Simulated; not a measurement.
# BaTaO3: from a guess to a relaxed structure, part 4 of 4

The task: take a trial cell of BaTaO3 to zero force and stress.

DFT PBE, scalar-relativistic, plane waves, PAW.

### 6 A further run, with the input changed

The input, input.yaml:

```yaml
crystal:
  lattice:
    - [6.1365486731, 0.0, 0.0]
    - [-3.0682743366, 5.3144070425, 0.0]
    - [0.0, 0.0, 6.1142852748]
  atoms:
    - { symbol: Ba, position: [0.6666666667, 0.3333333333, 0.5] }
    - { symbol: Ta, position: [0.0, 0.0, 0.5], spin: 2.91 }
    - { symbol: O, position: [0.6666666667, 0.3333333333, 0.1057868627], spin: -0.78 }
    - { symbol: O, position: [0.6666666667, 0.3333333333, 0.8942131373], spin: -0.78 }
    - { symbol: O, position: [0.3333333333, 0.6666666667, 0.0], spin: -0.78 }
basis:
  ecutwfc: "80 eV"
kpoints:
  mp_grid: { grid: [6, 6, 6] }
hamiltonian:
  xc: pbe
scf:
  occupations: { method: gaussian, width: 0.1 }
  max_iter: 50
output:
  forces: true
  eigenvalues: true
  stress: true
magnetization:
  spin_polarized: true
relax:
  adjacent_minimum: "off"
  f_tol: 0.01
  max_steps: 80
  cell: { stress_tol: 0.05 }
```

Started as:

```
dft run input.yaml --threads 1 --pin off --max-ram 2560MiB --backend cpu --events-out ev --progress --plain --runs-dir out
```

Log:

```text
Warning: basis.ecutwfc = 80 eV is below the records' recommended 420 eV, and the density's cutoff is lower with it unless basis.ecutrho_ratio is high enough to keep the records' density cutoff: compare with a run at a higher cutoff
Warning: RAYON_NUM_THREADS=1 ignored (pool sized by the plan → 1); use --threads N
The last accepted step is kept in <dir> (removed where the run ends without a failure and the disk answers)
Engine: dft, x86_64-unknown-linux-gnu
Pseudopotentials: kind: paw
Pseudopotential: Ba, paw, valence charge 10, recommended cutoff 420 eV (normal), Ba.paw
Pseudopotential: Ta, paw, valence charge 13, recommended cutoff 420 eV (normal), Ta.paw
Pseudopotential: O, paw, valence charge 6, recommended cutoff 420 eV (normal), O.paw
Functional definition: PBE
  parameter kappa = 0.804
  parameter beta = 0.06672455060314922
  exchange = pbe_x(kappa = kappa, mu = beta*pi^2/3)
  correlation = pbe_c(beta = beta)
Crystal: 5 atoms, lattice volume = 199.400 Å³
Basis set: ecut = 80 eV, 315 PW (Γ), exchange–correlation on 36×36×36 points (8 copies of the dense FFT grid, shifted against one another)
Bands: 29, of which v1, the nominal top of the filled ones, is band 21 counted from 1 (20 counted from 0)
Symmetry: 12 space group operations
Space group: P-6m2 (ITA 187), of the structure as read, at distance tolerance 5.8e-5 Å
Magnetic group: BNS 187.209 (UNI 1439), of the structure as read, at distance tolerance 5.8e-5 Å
k-points: 28 of 216 (time reversal used)
Non-local potential: Ba, projectors of the file, l = 0: 3, l = 1: 2, l = 2: 2, l = 3: 2
Non-local potential: Ta, projectors of the file, l = 0: 3, l = 1: 2, l = 2: 2, l = 3: 1
Non-local potential: O, projectors of the file, l = 0: 2, l = 1: 2, l = 2: 1
PAW form: soft (Blöchl's): semilocal exchange-correlation on the pseudo side does not see the compensation charge
PAW one-centre angular grid: Ba, 194 points (default); XC on 64 Gauss nodes
PAW one-centre angular grid: Ta, 590 points (default); XC on 64 Gauss nodes
PAW one-centre angular grid: O, 110 points (default); XC on 64 Gauss nodes
Starting moments: Σ|m| = 5.25 μB on 4 of 5 sites
Initial wavefunctions: pseudopotential atomic-orbital guess
Functional: x = pbe(κ = 0.804, μ = 0.2195149727645171), c = pbe(β = 0.06672455060314922)
SCF iter   1: F=—  HF=-17373.240801 eV  |F-HF|=—  |Δ(HF+E_count)|=         —  Δρ=2.20e-1 (↑1.72e-1 ↓2.20e-1)  dr2=4.83e2  dr2_m=1.90e0  M=2.559 μB ∫|m|=3.433 μB  β_m=0.30  ethr=3.10e-3  ⟨swp⟩=9.5  Hψ=9402  notcnv=0
Mixer restart at iter 1: flushing history
preconditioner: auto → Kerker (q_TF=auto, 2.096 Å⁻¹)  [metal: Δε(μ)=0.020 eV  Ē_g=6.103 eV  σ=0.100 eV  W_gap=0.11  n_scr=28 (ndim 8)  ℏωp=12.6 eV  f_vac=0.149  D(μ)=4.32/eV (n_scr^D=20)]
spin=Collinear: Kerker preconditioning applied to the charge; magnetization (m = ρ↑ − ρ↓) channel mixes plain (no charge-response kernel on spin).
SCF iter   2: F=—  HF=-17343.149662 eV  |F-HF|=—  |Δ(HF+E_count)|=    3.01e1  Δρ=1.53e-1 (↑1.23e-1 ↓1.53e-1)  dr2=2.06e2  dr2_m=8.99e-1  M=1.753 μB ∫|m|=4.149 μB  β_m=0.60  ethr=3.10e-3  ⟨swp⟩=4.1  Hψ=4761  notcnv=0  defer=123
SCF iter   3: F=—  HF=-17266.697517 eV  |F-HF|=—  |Δ(HF+E_count)|=    7.65e1  Δρ=2.48e-2 (↑2.47e-2 ↓2.48e-2)  dr2=6.66e0  dr2_m=8.16e-2  M=2.325 μB ∫|m|=4.727 μB  β_m=0.64  ethr=3.10e-3  ⟨swp⟩=6.4  Hψ=8349  notcnv=0  defer=100
SCF iter   4: F=—  HF=-17271.469515 eV  |F-HF|=—  |Δ(HF+E_count)|=    4.77e0  Δρ=2.04e-2 (↑2.04e-2 ↓1.31e-2)  dr2=4.95e0  dr2_m=7.71e-2  M=2.252 μB ∫|m|=4.152 μB  β_m=0.82  ethr=3.10e-3  ⟨swp⟩=4.2  Hψ=4160  notcnv=0  defer=89
SCF iter   5: F=—  HF=-17273.438992 eV  |F-HF|=—  |Δ(HF+E_count)|=    1.97e0  Δρ=6.82e-3 (↑4.44e-3 ↓6.82e-3)  dr2=5.65e-1  dr2_m=2.07e-2  M=1.685 μB ∫|m|=3.893 μB  β_m=0.91  ethr=3.10e-3  ⟨swp⟩=3.5  Hψ=3627  notcnv=0  defer=96
SCF iter   6: F=—  HF=-17273.640853 eV  |F-HF|=—  |Δ(HF+E_count)|=   2.02e-1  Δρ=5.86e-3 (↑5.86e-3 ↓3.36e-3)  dr2=1.09e-1  dr2_m=2.98e-2  M=1.422 μB ∫|m|=4.649 μB  β_m=0.96  ethr=1.38e-3  ⟨swp⟩=2.1  Hψ=2527  notcnv=0  defer=102
SCF iter   7: F=—  HF=-17273.804104 eV  |F-HF|=—  |Δ(HF+E_count)|=         —  Δρ=7.28e-3 (↑7.28e-3 ↓2.90e-3)  dr2=2.16e-1  dr2_m=4.04e-2  M=1.280 μB ∫|m|=5.306 μB  β_m=0.96  ethr=2.65e-4  ⟨swp⟩=1.7  Hψ=1943  notcnv=0  defer=103
Mixer restart at iter 7: flushing history
SCF iter   8: F=—  HF=-17273.821425 eV  |F-HF|=—  |Δ(HF+E_count)|=   1.73e-2  Δρ=2.70e-3 (↑2.70e-3 ↓1.29e-3)  dr2=9.04e-2  dr2_m=4.22e-3  M=1.214 μB ∫|m|=5.523 μB  β_m=0.98  ethr=2.65e-4  ⟨swp⟩=2.1  Hψ=2593  notcnv=0  defer=99
SCF iter   9: F=—  HF=-17273.812365 eV  |F-HF|=—  |Δ(HF+E_count)|=   9.06e-3  Δρ=3.92e-3 (↑3.92e-3 ↓3.58e-4)  dr2=1.06e-1  dr2_m=6.92e-3  M=1.255 μB ∫|m|=5.221 μB  β_m=0.86  ethr=2.20e-4  ⟨swp⟩=2.0  Hψ=2136  notcnv=0  defer=93
SCF iter  10: F=—  HF=-17273.823589 eV  |F-HF|=—  |Δ(HF+E_count)|=   1.12e-2  Δρ=2.24e-3 (↑2.24e-3 ↓1.46e-4)  dr2=3.83e-2  dr2_m=2.22e-3  M=1.233 μB ∫|m|=5.255 μB  β_m=0.93  ethr=2.20e-4  ⟨swp⟩=1.1  Hψ=1844  notcnv=0  defer=93
SCF iter  11: F=—  HF=-17273.823568 eV  |F-HF|=—  |Δ(HF+E_count)|=   2.00e-5  Δρ=3.05e-4 (↑3.05e-4 ↓7.55e-5)  dr2=4.82e-4  dr2_m=5.97e-5  M=1.205 μB ∫|m|=5.337 μB  β_m=0.96  ethr=9.35e-5  ⟨swp⟩=1.8  Hψ=1743  notcnv=0  defer=93
SCF iter  12: F=—  HF=-17273.823641 eV  |F-HF|=—  |Δ(HF+E_count)|=   7.22e-5  Δρ=5.23e-5 (↑5.23e-5 ↓2.97e-5)  dr2=1.58e-5  dr2_m=2.31e-6  M=1.199 μB ∫|m|=5.347 μB  β_m=0.98  ethr=1.18e-6  ⟨swp⟩=2.1  Hψ=2053  notcnv=0  defer=93
SCF iter  13: F=—  HF=-17273.966587 eV  |F-HF|=—  |Δ(HF+E_count)|=   1.43e-1  Δρ=2.94e-4 (↑2.94e-4 ↓1.44e-4)  dr2=5.03e-4  dr2_m=5.28e-5  M=1.192 μB ∫|m|=5.354 μB  β_m=0.98  ethr=3.84e-8  ⟨swp⟩=4.1  Hψ=4117  notcnv=0  defer=95
SCF iter  14: F=—  HF=-17273.966585 eV  |F-HF|=—  |Δ(HF+E_count)|=   1.72e-6  Δρ=2.95e-4 (↑2.95e-4 ↓1.44e-4)  dr2=4.99e-4  dr2_m=5.35e-5  M=1.191 μB ∫|m|=5.354 μB  β_m=0.99  ethr=3.84e-8  ⟨swp⟩=1.0  Hψ=1632  notcnv=0  defer=95
SCF iter  15: F=—  HF=-17273.966578 eV  |F-HF|=—  |Δ(HF+E_count)|=   7.10e-6  Δρ=3.14e-4 (↑3.14e-4 ↓1.53e-4)  dr2=6.13e-4  dr2_m=5.91e-5  M=1.192 μB ∫|m|=5.355 μB  β_m=0.60  ethr=3.84e-8  ⟨swp⟩=1.0  Hψ=1626  notcnv=0  defer=95
SCF iter  16: F=—  HF=-17273.966588 eV  |F-HF|=—  |Δ(HF+E_count)|=   1.01e-5  Δρ=3.07e-4 (↑3.07e-4 ↓1.49e-4)  dr2=5.88e-4  dr2_m=5.68e-5  M=1.192 μB ∫|m|=5.355 μB  β_m=0.37  ethr=3.84e-8  ⟨swp⟩=1.0  Hψ=1624  notcnv=0  defer=95
SCF iter  17: F=—  HF=-17273.966578 eV  |F-HF|=—  |Δ(HF+E_count)|=   1.03e-5  Δρ=3.33e-4 (↑3.33e-4 ↓1.57e-4)  dr2=7.54e-4  dr2_m=6.39e-5  M=1.191 μB ∫|m|=5.357 μB  β_m=0.21  ethr=3.84e-8  ⟨swp⟩=2.0  Hψ=1832  notcnv=0  defer=95
SCF iter  18: F=—  HF=-17273.966591 eV  |F-HF|=—  |Δ(HF+E_count)|=   1.26e-5  Δρ=2.93e-4 (↑2.93e-4 ↓1.35e-4)  dr2=5.08e-4  dr2_m=5.06e-5  M=1.191 μB ∫|m|=5.354 μB  β_m=0.09  ethr=3.84e-8  ⟨swp⟩=2.0  Hψ=2190  notcnv=0  defer=95
SCF iter  19: F=—  HF=-17273.966576 eV  |F-HF|=—  |Δ(HF+E_count)|=   1.50e-5  Δρ=3.34e-4 (↑3.34e-4 ↓1.58e-4)  dr2=7.64e-4  dr2_m=6.46e-5  M=1.192 μB ∫|m|=5.357 μB  β_m=0.07  ethr=3.84e-8  ⟨swp⟩=2.0  Hψ=2170  notcnv=0  defer=95
SCF iter  20: F=—  HF=-17273.966625 eV  |F-HF|=—  |Δ(HF+E_count)|=   4.96e-5  Δρ=2.86e-4 (↑2.86e-4 ↓1.30e-4)  dr2=5.29e-4  dr2_m=4.63e-5  M=1.191 μB ∫|m|=5.355 μB  β_m=0.01  ethr=3.84e-8  ⟨swp⟩=2.0  Hψ=2215  notcnv=0  defer=95
SCF iter  21: F=—  HF=-17273.966620 eV  |F-HF|=—  |Δ(HF+E_count)|=   5.59e-6  Δρ=2.34e-4 (↑2.34e-4 ↓1.10e-4)  dr2=1.77e-4  dr2_m=3.54e-5  M=1.188 μB ∫|m|=5.346 μB  β_m=0.01  ethr=3.84e-8  ⟨swp⟩=2.0  Hψ=2073  notcnv=0  defer=95
SCF iter  22: F=—  HF=-17273.966638 eV  |F-HF|=—  |Δ(HF+E_count)|=   1.78e-5  Δρ=1.36e-4 (↑1.36e-4 ↓5.98e-5)  dr2=4.70e-5  dr2_m=1.12e-5  M=1.186 μB ∫|m|=5.341 μB  ethr=3.84e-8  ⟨swp⟩=10.0  Hψ=8372  notcnv=0
Mixer restart at iter 22: flushing history
iteration 22: the SCF's residuals had fallen too slowly under its mixing. It goes on by minimising its free energy, and can end on another state than longer mixing would; under `scf.algorithm: density_mixing` no SCF does so, but by `scf.convergence.dm_fallback`
SCF iter  23: F=—  HF=-17273.966720 eV  |F-HF|=—  |Δ(HF+E_count)|=   8.23e-5  Δρ=1.69e-5 (↑1.23e-5 ↓1.69e-5)  dr2=1.64e-6  dr2_m=1.94e-7  M=1.186 μB ∫|m|=5.345 μB  ethr=3.84e-8  ⟨swp⟩=2.9  Hψ=7734  notcnv=0
SCF iter  24: F=—  HF=-17273.966721 eV  |F-HF|=—  |Δ(HF+E_count)|=   7.88e-7  Δρ=1.78e-6 (↑1.68e-6 ↓1.78e-6)  dr2=5.67e-8  dr2_m=1.35e-9  M=1.185 μB ∫|m|=5.346 μB  ethr=2.44e-10  ⟨swp⟩=3.1  Hψ=5776  notcnv=0
SCF iter  25: F=-17273.966721 eV  HF=-17273.966721 eV  |F-HF|=6.33e-10  |Δ(HF+E_count)|=   1.27e-8  Δρ=7.26e-7 (↑7.26e-7 ↓1.39e-7)  dr2=1.56e-9  dr2_m=2.67e-10  M=1.186 μB ∫|m|=5.345 μB  ethr=1.38e-10  ⟨swp⟩=1.9  Hψ=3650  notcnv=0
SCF iter  26: F=-17273.966721 eV  HF=-17273.966721 eV  |F-HF|=6.29e-10  |Δ(HF+E_count)|=  3.64e-12  Δρ=7.28e-7 (↑7.28e-7 ↓1.43e-7)  dr2=1.57e-9  dr2_m=2.69e-10  M=1.186 μB ∫|m|=5.345 μB  ethr=3.80e-12  ⟨swp⟩=1.0  Hψ=4533  notcnv=0
SCF 1 converged in 26 iterations: F = -17273.966721 eV  dr2 = 1.57e-9
relax step   1: F+E_penalty+E_count = -17273.96672068 eV  Δ(F+E_penalty+E_count) = +0.000e0 eV  max|allowed force component| = 3.052e1 eV/Å  Δτ_max = 0.0000 Å  P = +6.941 GPa  Ω = 199.400 Å³  (26 SCF iters, dr2 threshold 1.00e-7 eV, accepted)
[... from here on, the SCF cycles and remarks between the steps are left out, and one step in 5 is shown ...]
relax step   2: F+E_penalty+E_count = -17278.82267048 eV  Δ(F+E_penalty+E_count) = -4.856e0 eV  max|allowed force component| = 1.711e1 eV/Å  Δτ_max = 0.1337 Å  P = +5.974 GPa  Ω = 197.523 Å³  energy of the carried Pulay correction = +3.164e0 eV  (16 SCF iters, dr2 threshold 5.00e-7 eV, accepted)
relax step   5: F+E_penalty+E_count = -17271.49629740 eV  Δ(F+E_penalty+E_count) = -5.481e0 eV  max|allowed force component| = 7.752e-2 eV/Å  Δτ_max = 0.0038 Å  P = +0.506 GPa  Ω = 203.615 Å³  energy of the carried Pulay correction = -6.999e0 eV  (12 SCF iters, dr2 threshold 5.00e-7 eV, accepted)
relax step  10: F+E_penalty+E_count = -17292.28392484 eV  Δ(F+E_penalty+E_count) = -1.578e1 eV  max|allowed force component| = 4.169e-1 eV/Å  Δτ_max = 0.0118 Å  P = +0.456 GPa  Ω = 194.783 Å³  energy of the carried Pulay correction = +1.556e1 eV  (13 SCF iters, dr2 threshold 5.00e-7 eV, accepted)
relax step  15: F+E_penalty+E_count = -17287.48860691 eV  Δ(F+E_penalty+E_count) = -1.685e0 eV  max|allowed force component| = 7.736e-2 eV/Å  Δτ_max = 0.0009 Å  P = -0.032 GPa  Ω = 189.167 Å³  energy of the carried Pulay correction = +1.004e1 eV  (11 SCF iters, dr2 threshold 5.00e-7 eV, accepted)
relax step  20: F+E_penalty+E_count = -17281.44505573 eV  Δ(F+E_penalty+E_count) = -5.803e-2 eV  max|allowed force component| = 1.289e-3 eV/Å  Δτ_max = 0.0001 Å  P = +0.004 GPa  Ω = 187.109 Å³  energy of the carried Pulay correction = +3.775e0 eV  (8 SCF iters, dr2 threshold 2.79e-8 eV, accepted)
relax step  25: F+E_penalty+E_count = -17285.27254465 eV  Δ(F+E_penalty+E_count) = -6.026e-2 eV  max|allowed force component| = 1.091e-2 eV/Å  Δτ_max = 0.0004 Å  P = -0.001 GPa  Ω = 182.653 Å³  energy of the carried Pulay correction = +8.241e0 eV  (10 SCF iters, dr2 threshold 6.39e-8 eV, accepted)
relax step  30: F+E_penalty+E_count = -17285.70734017 eV  Δ(F+E_penalty+E_count) = -9.550e-2 eV  max|allowed force component| = 6.986e-3 eV/Å  Δτ_max = 0.0002 Å  P = +0.000 GPa  Ω = 178.315 Å³  energy of the carried Pulay correction = +7.900e0 eV  (8 SCF iters, dr2 threshold 2.18e-7 eV, accepted)
relax step  35: F+E_penalty+E_count = -17285.95713198 eV  Δ(F+E_penalty+E_count) = -8.605e0 eV  max|allowed force component| = 3.562e-3 eV/Å  Δτ_max = 0.0028 Å  P = +0.982 GPa  Ω = 174.285 Å³  energy of the carried Pulay correction = +8.568e0 eV  (12 SCF iters, dr2 threshold 5.00e-7 eV, accepted)
relax step  40: F+E_penalty+E_count = -17279.15632028 eV  Δ(F+E_penalty+E_count) = -2.182e-1 eV  max|allowed force component| = 1.834e-3 eV/Å  Δτ_max = 0.0001 Å  P = -0.003 GPa  Ω = 174.329 Å³  energy of the carried Pulay correction = +1.892e0 eV  (9 SCF iters, dr2 threshold 1.60e-7 eV, accepted)
relax step  45: F+E_penalty+E_count = -17277.03007771 eV  Δ(F+E_penalty+E_count) = +4.537e-1 eV  max|allowed force component| = 1.304e-3 eV/Å  Δτ_max = 0.0003 Å  P = -0.028 GPa  Ω = 174.494 Å³  energy of the carried Pulay correction = -4.539e-1 eV  (9 SCF iters, dr2 threshold 2.13e-7 eV, accepted)
relax step  50: F+E_penalty+E_count = -17276.08280938 eV  Δ(F+E_penalty+E_count) = +1.056e0 eV  max|allowed force component| = 1.186e-2 eV/Å  Δτ_max = 0.0031 Å  P = +0.001 GPa  Ω = 174.310 Å³  energy of the carried Pulay correction = -1.059e0 eV  (10 SCF iters, dr2 threshold 5.00e-7 eV, accepted)
relax step  55: F+E_penalty+E_count = -17276.63371020 eV  Δ(F+E_penalty+E_count) = +3.418e-1 eV  max|allowed force component| = 1.385e-3 eV/Å  Δτ_max = 0.0023 Å  P = -0.017 GPa  Ω = 174.031 Å³  energy of the carried Pulay correction = -3.435e-1 eV  (9 SCF iters, dr2 threshold 5.00e-7 eV, accepted)
relax step  60: F+E_penalty+E_count = -17277.02767550 eV  Δ(F+E_penalty+E_count) = -4.564e-1 eV  max|allowed force component| = 1.414e-1 eV/Å  Δτ_max = 0.0000 Å  P = -0.564 GPa  Ω = 174.407 Å³  stress off target by 7.60e-1 GPa  SCF on the basis re-selected at this cell (its energy is not comparable with the rows above)  (15 SCF iters)
relax step  65: F+E_penalty+E_count = -17278.17858569 eV  Δ(F+E_penalty+E_count) = -8.260e-1 eV  max|allowed force component| = 9.121e-3 eV/Å  Δτ_max = 0.0025 Å  P = +0.001 GPa  Ω = 173.960 Å³  energy of the carried Pulay correction = +8.234e-1 eV  (9 SCF iters, dr2 threshold 5.00e-7 eV, accepted)
relax step  70: F+E_penalty+E_count = -17277.34986098 eV  Δ(F+E_penalty+E_count) = -5.148e-1 eV  max|allowed force component| = 1.545e-1 eV/Å  Δτ_max = 0.0000 Å  P = +0.363 GPa  Ω = 173.922 Å³  stress off target by 4.25e-1 GPa  SCF on the basis re-selected at this cell (its energy is not comparable with the rows above)  (13 SCF iters)
relax step  75: F+E_penalty+E_count = -17276.72674855 eV  Δ(F+E_penalty+E_count) = +7.117e-1 eV  max|allowed force component| = 1.696e-2 eV/Å  Δτ_max = 0.0007 Å  P = -0.000 GPa  Ω = 174.458 Å³  energy of the carried Pulay correction = -7.123e-1 eV  (9 SCF iters, dr2 threshold 5.00e-7 eV, accepted)
relax step  80: F+E_penalty+E_count = -17276.56457020 eV  Δ(F+E_penalty+E_count) = +4.202e-1 eV  max|allowed force component| = 3.345e-3 eV/Å  Δτ_max = 0.0026 Å  P = +0.008 GPa  Ω = 174.064 Å³  energy of the carried Pulay correction = -4.221e-1 eV  (14 SCF iters, accepted)
Step failed. What follows is not a result of the run: it is the report of the last solve that finished, which converged after 14 SCF iterations.
Magnetization: 1.0141 μB (21.0071 up, 19.9929 down)
Absolute magnetization: 5.4087 μB (∫|ρ↑−ρ↓|, with the PAW one-centre terms)
Spin contamination: 1.8525 ħ² per cell (⟨S²⟩ above its minimum at these occupations)
Per-site moments (μB) at R_I (Å): [(0.059345388141092616, 1.076419940832904), (2.108412659203788, 1.3103890485519483), (-0.10261063090699027, 0.5857606990758817), (-0.10261063090699032, 0.5857606990758817), (-1.1179274635601055, 1.3427205061777916)]
Free energy (F): -17276.564570 eV
Harris-Foulkes:  -17276.564570 eV  (|F-HF|=0.00e0)
Internal energy: -17276.544618 eV  (E = F + TS)
E sigma→0 (E₀):  -17276.554594 eV
Entropy (-TS):   -0.019953 eV (-3.991 meV/atom)
Fermi energy:    3.368732 eV
--- Per-component energies (eV) ---
  E_band       = -630.856334
  E_kinetic    = 904.413470
  E_local      = -2487.300562  (includes V_loc(G=0)·N_el)
  E_nonlocal   = 111.981610
  E_hartree    = 784.862643
  E_xc         = -576.842402
  E_vxc        = -589.219876  (∫ρ·V_xc dr)
  E_paw        = -13992.418186  (= ΣΔE_a)
  E_vpaw       = -140.549328  (= ΣTr[D̂ρ^β])
  E_aug_tail   = 0.093047  (compensation charges beyond the density's cutoff)
  E_ewald      = -2021.334237
  E_smearing   = -0.019953  (= −TS)
  E_closure    = 0.000000  (closes the sum)
  Σ components = -17276.564570   (vs F -17276.564570, Δ=0.00e0)
--- Forces (eV/Å), atoms counted from 1 ---
  atom   1  Ba     0.00000000    -0.00000000    -0.00000000
  atom   2  Ta     0.00000000     0.00000000     0.00000000
  atom   3  O     -0.00000000    -0.00000000     0.00334547
  atom   4  O     -0.00000000    -0.00000000    -0.00334547
  atom   5  O      0.00000000     0.00000000    -0.00000000
  max |Σ_I F_I| component: 2.08e-17 eV/Å
--- Stress (GPa, compression-positive) ---
     -317.063239      -0.000000      -0.000000
       -0.000000    -317.063239      -0.000000
       -0.000000      -0.000000    -269.197586
  P = ⅓ Tr σ = -301.1080 GPa (-3011.080 kbar)
--- Band table (eV; the first three rows and the last of 56) ---
[... 4 lines left out ...]
End of that report.
this run last wrote the structure of step 80 to <dir>
Error: variable-cell relaxation did not converge after 80 `relax_step` rows, as none of its last 25 fresh-basis SCF(s) at a relaxed cell met both thresholds with a finite energy. The last misses `relax.f_tol` and `relax.cell.stress_tol`: largest allowed force component 3.84e-1 eV/Å (`relax.f_tol` 1.00e-2 eV/Å), stress off the target on the free part of the cell 4.20e-1 GPa (`relax.cell.stress_tol` 5.00e-2 GPa), F+E_penalty+E_count -17276.98481662 eV. The closest is row 44, whose structure comes with this error. Larger ratio of force or stress to its threshold at each such SCF whose figures are numbers: 305.966, 320.679, 207.904, 104.750, 167.832, 165.103, 77.459, 141.086, 41.676, 5.833, 16.144, 39.018, 30.234, 30.252, 15.304, 11.554, 15.200, 29.258, 33.294, 34.560, 15.451, 11.552, 9.309, 13.457, 38.366. The dense FFT grid had 18×18×18 points at the cell where the steps before the first such SCF started and, at each such SCF in turn, 18×18×20, 18×18×20, 18×18×20, 18×18×20, 18×18×20, 18×18×20, 18×18×20, 18×18×20, 18×18×20, 18×18×20, 18×18×20, 18×18×20, 18×18×20, 18×18×20, 18×18×20, 18×18×20, 18×18×20, 18×18×20, 18×18×20, 18×18×20, 18×18×20, 18×18×20, 18×18×20, 18×18×20, 18×18×20, so 1 of them had another grid than the one listed just before. After the last such SCF `relax.max_steps` ran out. If the threshold ratios fall while the rows' cell is stable, continue in a new run from this error's structure with a larger `relax.max_steps`. Ratios that fall only as the cell collapses won't converge, and for ratios that don't fall see `relax.cell`. The site moments of an SCF on a fresh basis differed from earlier ones, so the run may have left its magnetic state or be alternating between two (see the `cell_relax_basis_refresh` notices). A low cutoff can also cause such a difference, so raise it first where the input can set it. Then compare the states' energies and start a new run from this error's structure, with initial moments set near the wanted state. Where this run's directory can be resumed (`checkpoint.write`), a resume goes on for up to `relax.max_steps` more
  cell:  # Å, volume = 174.2693 Å³
    - [5.49978922835273, 2.5872017028896024e-11, -1.7833697873578496e-18]
    - [-2.7498946141987712, 4.762957187200543, 8.916848937076004e-19]
    - [-1.7768997218470133e-18, 2.6696507593989605e-29, 6.652705217223922]
  atoms:
    - { symbol: Ba, position: [0.6666666666666667, 0.3333333333333334, 0.5000000000000001] }
    - { symbol: Ta, position: [-3.700743415526112e-17, -1.480297366145493e-17, 0.5000000000000001] }
    - { symbol: O, position: [0.6666666666666667, 0.3333333333333334, 0.10661451096543181] }
    - { symbol: O, position: [0.6666666666666667, 0.3333333333333334, 0.8933854890345679] }
    - { symbol: O, position: [0.33333333333333337, 0.6666666666666669, 4.377656574874709e-20] }
```

It took 3.4 min on 1 thread of Intel Xeon 6975P-C (Granite Rapids), shared host; peak memory 0.46 GiB.

### 7 Why it ended so

The relaxation ended unconverged: on a basis chosen afresh at the relaxed cell, the thresholds were not met. Its message: «variable-cell relaxation did not converge after 80 `relax_step` rows, as none of its last 25 fresh-basis SCF(s) at a relaxed cell met both thresholds with a finite energy. The last misses `relax.f_tol` and `relax.cell.stress_tol`: largest allowed force component 3.84e-1 eV/Å (`relax.f_tol` 1.00e-2 eV/Å) ...»

In the input, basis.ecutwfc is 80 eV. With so few plane waves the basis is incomplete by a wide margin. The potentials' recommended cutoff is 420 eV.

Remedy: set basis.ecutwfc to 420.

### 8 Results

The summary covers parts 1 to 4. Changes of volume or cell count from the first structure of part 1.

| quantity | value |
| --- | --- |
| symmetry at the end (tolerance 0.05 Å) | space group P-6m2 (No. 187) |
| conventional cell | a = 6.159 Å, b = 6.159 Å, c = 6.115 Å, α = 90.00°, β = 90.00°, γ = 120.00° |
| volume | 40.18 Å³/atom |
| energy over the elements (uncorrected; H, N, O, F and Cl as molecules) | +1.38 eV/atom |
| gap on the mesh | none (metal) |
| total moment | 1.00 μB/cell |

In words: The space group P-6m2 (No. 187) is kept, and the volume per atom grows by 112.5 % from the first guess. The formation energy is positive, so the separate elements lie lower. No finished test with a distortion of lower symmetry is shown, so the end may be a saddle point. Spin-orbit coupling is left out for Ta. An odd count of electrons in a cell without spin polarisation forces a partly filled band, so those cells are metals by count; spin or a larger cell could change that. Other magnetic orders were not searched.
